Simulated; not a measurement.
# Cs4Si: one candidate of a structure search

Where does this trial cell of Cs4Si go when cell and atoms are let free?

Computed with an electronic-structure code (DFT PBE, scalar-relativistic, plane waves, PAW, unless a step's input says otherwise).

### 1 Starting point

It takes space group P6/mmm (No. 191, hexagonal). Conventional cell: a = 5.912 Å, b = 5.912 Å, c = 8.749 Å, α = 90.00°, β = 90.00°, γ = 120.00°. Cs (site symmetry 3m) is surrounded by 4 Cs at 3.41 to 3.67 Å and 3 Si at 3.87 Å. Si (site symmetry 6/mmm) has 12 Cs at 3.87 Å as nearest neighbours.

Coordinates:

```
CELL_PARAMETERS angstrom
5.91246 0.00000 0.00000
-2.95623 5.12034 0.00000
0.00000 0.00000 8.74853
ATOMIC_POSITIONS crystal
Cs 0.33333 0.66667 0.20947
Cs 0.33333 0.66667 0.79053
Cs 0.66667 0.33333 0.79053
Cs 0.66667 0.33333 0.20947
Si 0.00000 0.00000 0.00000
```

Recipe of the guess: random cell by space group and Wyckoff sites (P6/mmm, No. 191). Its size is a rough estimate.

### 2 Probe: one point on a coarse mesh

Contents of input.yaml:

```yaml
crystal:
  lattice:
    - [5.91246016, 0.0, 0.0]
    - [-2.95623008, 5.1203407, 0.0]
    - [0.0, 0.0, 8.7485305]
  atoms:
    - { symbol: Cs, position: [0.33333333, 0.66666667, 0.20946745] }
    - { symbol: Cs, position: [0.33333333, 0.66666667, 0.79053255] }
    - { symbol: Cs, position: [0.66666667, 0.33333333, 0.79053255] }
    - { symbol: Cs, position: [0.66666667, 0.33333333, 0.20946745] }
    - { symbol: Si, position: [0.0, 0.0, 0.0] }
basis:
  ecutwfc: 420
kpoints:
  mp_grid: { grid: [3, 3, 2] }
hamiltonian:
  xc: pbe
scf:
  occupations: { method: gaussian, width: 0.1 }
  lower_state_search: "off"
output:
  forces: true
  stress: true
  eigenvalues: true
```

Run with:

```sh
dft run input.yaml --threads 1 --pin off --max-ram 2048MiB --backend cpu --events-out ev --progress --plain --runs-dir out
```

The log of the run (excerpt; [...] marks lines left out):

```text
Warning: RAYON_NUM_THREADS=1 ignored (pool sized by the plan → 1); use --threads N
[...]
Pseudopotentials: kind: paw
Pseudopotential: Cs, paw, valence charge 9, recommended cutoff 420 eV (normal), Cs.paw
Pseudopotential: Si, paw, valence charge 4, recommended cutoff 420 eV (normal), Si.paw
Functional definition: PBE
[...]
Crystal: 5 atoms, lattice volume = 264.851 Å³
Basis set: ecut = 420 eV, 5129 PW (Γ), exchange–correlation on 80×80×120 points (8 copies of the dense FFT grid, shifted against one another)
Bands: 25, of which v1, the nominal top of the filled ones, is band 20 counted from 1 (19 counted from 0)
Symmetry: 24 space group operations
Space group: P6/mmm (ITA 191), of the structure as read, at distance tolerance 6.4e-5 Å
[...]
SCF converged after 8 iterations
Free energy (F): -23316.273909 eV
[...]
E sigma→0 (E₀):  -23316.260266 eV
Entropy (-TS):   -0.027285 eV (-5.457 meV/atom)
Fermi energy:    5.264281 eV
[...]
--- Forces (eV/Å), atoms counted from 1 ---
  atom   1  Cs     0.00000000    -0.00000000     0.25332758
  atom   2  Cs     0.00000000    -0.00000000    -0.25332758
  atom   3  Cs    -0.00000000     0.00000000    -0.25332758
  atom   4  Cs    -0.00000000     0.00000000     0.25332758
  atom   5  Si    -0.00000000    -0.00000000     0.00000000
[...]
--- Stress (GPa, compression-positive) ---
        2.830239       0.000000       0.000000
        0.000000       2.830239       0.000000
        0.000000       0.000000       1.300064
  P = ⅓ Tr σ = 2.3202 GPa (23.202 kbar)
--- Band table (eV; the first three rows and the last of 6) ---
[... band rows left out ...]
[...]
```

Run time: 2.5 s. Hardware: 1 thread of Arm Neoverse V2, shared host; peak memory 0.42 GiB.

From the probe: pressure 2.3 GPa, largest force 0.25 eV/Å, gap on this mesh none (metal). A cheap, loose relaxation comes first.

(Part 1 of 3 ends here.)
